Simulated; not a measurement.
# BaHg3: which structure is lowest, part 3 of 3

Aim: relax 2 candidate structures of BaHg3 by the same steps and rank them by energy.

DFT PBE, scalar-relativistic, plane waves, PAW.

**7. Variant: mp_grid.grid [5, 5, 5], mp_grid.shift [0.5, 0.5, 0.5], dispersion d3bjatm**

input.yaml reads:

```yaml
crystal:
  lattice:
    - [-2.5600937092, 2.5600937092, 4.8069668369]
    - [2.5600937092, -2.5600937092, 4.8069668369]
    - [2.5600937092, 2.5600937092, -4.8069668369]
  atoms:
    - { symbol: Ba, position: [0.0, 0.0, 0.0] }
    - { symbol: Hg, position: [0.5, 0.5, 0.0] }
    - { symbol: Hg, position: [0.25, 0.75, 0.5] }
    - { symbol: Hg, position: [0.75, 0.25, 0.5] }
basis:
  ecutwfc: 420
kpoints:
  mp_grid: { grid: [5, 5, 5], shift: [0.5, 0.5, 0.5] }
hamiltonian:
  xc: pbe
  dispersion: d3bjatm
scf:
  occupations: { method: gaussian, width: 0.1 }
output:
  forces: true
  eigenvalues: true
  stress: true
```

The run is started by

```
$ dft run input.yaml --threads 1 --pin off --max-ram 2560MiB --backend cpu --events-out ev --progress --plain --runs-dir out
```

Output (excerpt; [...] marks lines left out):

```text
Warning: RAYON_NUM_THREADS=1 ignored (pool sized by the plan → 1); use --threads N
[...]
Pseudopotentials: kind: paw
Pseudopotential: Ba, paw, valence charge 10, recommended cutoff 420 eV (normal), Ba.paw
Pseudopotential: Hg, paw, valence charge 20, recommended cutoff 420 eV (normal), Hg.paw
Functional definition: PBE
[...]
Crystal: 4 atoms, lattice volume = 126.021 Å³
[...]
--- Forces (eV/Å), atoms counted from 1 ---
  atom   1  Ba    -0.00000000     0.00000000    -0.00000000
  atom   2  Hg     0.00000000    -0.00000000     0.00000000
  atom   3  Hg     0.00000000     0.00000000     0.00000000
  atom   4  Hg     0.00000000     0.00000000     0.00000000
[...]
--- Stress (GPa, compression-positive) ---
       -1.749317       0.000000       0.000000
        0.000000      -1.749317      -0.000000
        0.000000      -0.000000      -0.876219
  P = ⅓ Tr σ = -1.4583 GPa (-14.583 kbar)
--- Band table (eV; the first three rows and the last of 18) ---
[...]
```

Run time: 6.1 s. Hardware: 1 thread of Arm Neoverse V1, shared host; peak memory 0.41 GiB.

| run | ending | energy change | pressure (GPa) | gap (eV) | force (eV/Å) | cycles | time |
| --- | --- | --- | --- | --- | --- | --- | --- |
| step 6 | converged | 0 | 0.0 | 0.00 | 0.00 | - | 9.2 min |
| variant | converged | -328.2 meV/atom (offset of the dispersion model) | -1.5 | 0.00 | 0.00 | 7 | 6.1 s |

Changing the k-point mesh and dispersion term moves the energy by -328.2 meV/atom, and the pressure goes from 0.0 to -1.5 GPa.

**8. Results**

What follows sums up all 3 parts.

Formation energies count from the elements, computed with the same settings in runs not shown here.

| candidate | start | space group at the end | atoms | volume (Å³/atom) | energy above the lowest (meV/atom) | gap on the mesh (eV) | formation energy (eV/atom) |
| --- | --- | --- | --- | --- | --- | --- | --- |
| B | TiAl3 (D0_22) type (I4/mmm, No. 139) | I4/mmm | 4 | 31.51 | 0.0 | 0.00 | -0.428 |
| A | A15 type (Pm-3n, No. 223) | Pm-3n | 8 | 31.81 | 7.9 | 0.00 | -0.420 |

What this shows: The lowest is B, in I4/mmm; A follows 8 meV/atom higher. The ranking holds among these candidates alone. With -0.43 eV/atom the lowest lies under the elements, which doesn't yet make it stable against other compounds of them. Spin-orbit coupling is left out for Hg.
